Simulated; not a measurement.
Task: a geometry optimisation of C₃H₄AsF, SMILES C[AsH]C#CF, with the DFT code, driven from Python. Give the script and its output. Level of theory: Hartree-Fock, def2-SVP basis, multiplicity 1.

```yaml
atoms:
  - { symbol: C, position_ang: [-1.2450, -0.7644, 0.1219] }
  - { symbol: As, position_ang: [0.4195, -0.8274, 1.0712] }
  - { symbol: C, position_ang: [1.2693, 0.3280, -0.1991] }
  - { symbol: C, position_ang: [1.9275, 1.0608, -0.9793] }
  - { symbol: F, position_ang: [2.4647, 1.8430, -1.8673] }
  - { symbol: H, position_ang: [-1.2184, -1.2638, -0.8460] }
  - { symbol: H, position_ang: [-1.5210, 0.3423, -0.0972] }
  - { symbol: H, position_ang: [-2.0533, -1.1508, 0.7294] }
  - { symbol: H, position_ang: [0.0452, 0.3861, 2.0495] }
```

`opt_c3h4asf.py`
```python
"""Minimum-energy structure of C3H4AsF."""

import warnings

import dft as az
import numpy as np


def main() -> None:
    warnings.simplefilter("ignore", az.DeckWarning)

    mol = (
        az.Crystal.molecule()
        .atom("C", (-1.245, -0.7644, 0.1219))
        .atom("As", (0.4195, -0.8274, 1.0712))
        .atom("C", (1.2693, 0.328, -0.1991))
        .atom("C", (1.9275, 1.0608, -0.9793))
        .atom("F", (2.4647, 1.843, -1.8673))
        .atom("H", (-1.2184, -1.2638, -0.846))
        .atom("H", (-1.521, 0.3423, -0.0972))
        .atom("H", (-2.0533, -1.1508, 0.7294))
        .atom("H", (0.0452, 0.3861, 2.0495))
    )

    calc = mol.calculation().basis(gaussian="def2-SVP").functional("HF")
    symbols = [site.symbol for site in mol.cartesian_sites]
    start = np.array([site.position_ang for site in mol.cartesian_sites], dtype=float)
    data = calc.relax(force_tolerance=0.01, max_steps=100).run().report
    end = np.array(data["positions_ang"])

    print("reference energy %16.6f eV" % data["reference_energy_ev"])
    print("total energy     %16.6f eV" % data["free_energy_ev"])
    print("occupied (up, down):", data["n_occupied"], " virtual:", data["n_virtual"], " frozen:", data["n_frozen"])

    print("bond        before    after (A)")
    for i, j in [(0, 1), (0, 5), (0, 6), (0, 7), (1, 2), (1, 8), (2, 3), (3, 4)]:
        d0, d1 = (np.linalg.norm(xyz[i] - xyz[j]) for xyz in (start, end))
        print(f"{symbols[i]}{i}-{symbols[j]}{j}".ljust(10), f"{d0:8.4f} {d1:8.4f}")
    for i, j, k in [(1, 0, 5), (1, 0, 6), (1, 0, 7), (5, 0, 6), (5, 0, 7), (6, 0, 7), (0, 1, 2), (0, 1, 8)]:
        u, v = end[i] - end[j], end[k] - end[j]
        print(f"angle {symbols[i]}{i}-{symbols[j]}{j}-{symbols[k]}{k}: {np.degrees(np.arccos(np.clip(u @ v / np.linalg.norm(u) / np.linalg.norm(v), -1, 1))):.2f} deg")


if __name__ == "__main__":
    main()
```

Running `python opt_c3h4asf.py` prints:
```text
reference energy    -66641.254447 eV
total energy        -66641.254447 eV
occupied (up, down): [32, 32]  virtual: [76, 76]  frozen: 0
bond        before    after (A)
C0-As1       1.9172   1.9654
C0-H5        1.0895   1.0894
C0-H6        1.1614   1.0878
C0-H7        1.0825   1.0905
As1-C2       1.9159   1.9072
As1-H8       1.6030   1.5094
C2-C3        1.2566   1.1886
C3-F4        1.2996   1.2629
angle As1-C0-H5: 108.71 deg
angle As1-C0-H6: 112.07 deg
angle As1-C0-H7: 108.37 deg
angle H5-C0-H6: 109.44 deg
angle H5-C0-H7: 108.56 deg
angle H6-C0-H7: 109.62 deg
angle C0-As1-C2: 98.56 deg
angle C0-As1-H8: 97.00 deg
```

Total energies depend on the basis set; only differences at equal settings carry meaning. The end point is the stationary point reached from this start; no frequency run checks that it is a minimum, and the basis set is modest. The whole script took 25 s on 1 thread of Arm Neoverse V1, on a shared host, peak memory 0.31 GiB.

(Lines on the test bed's own set-up are left out of the output.)
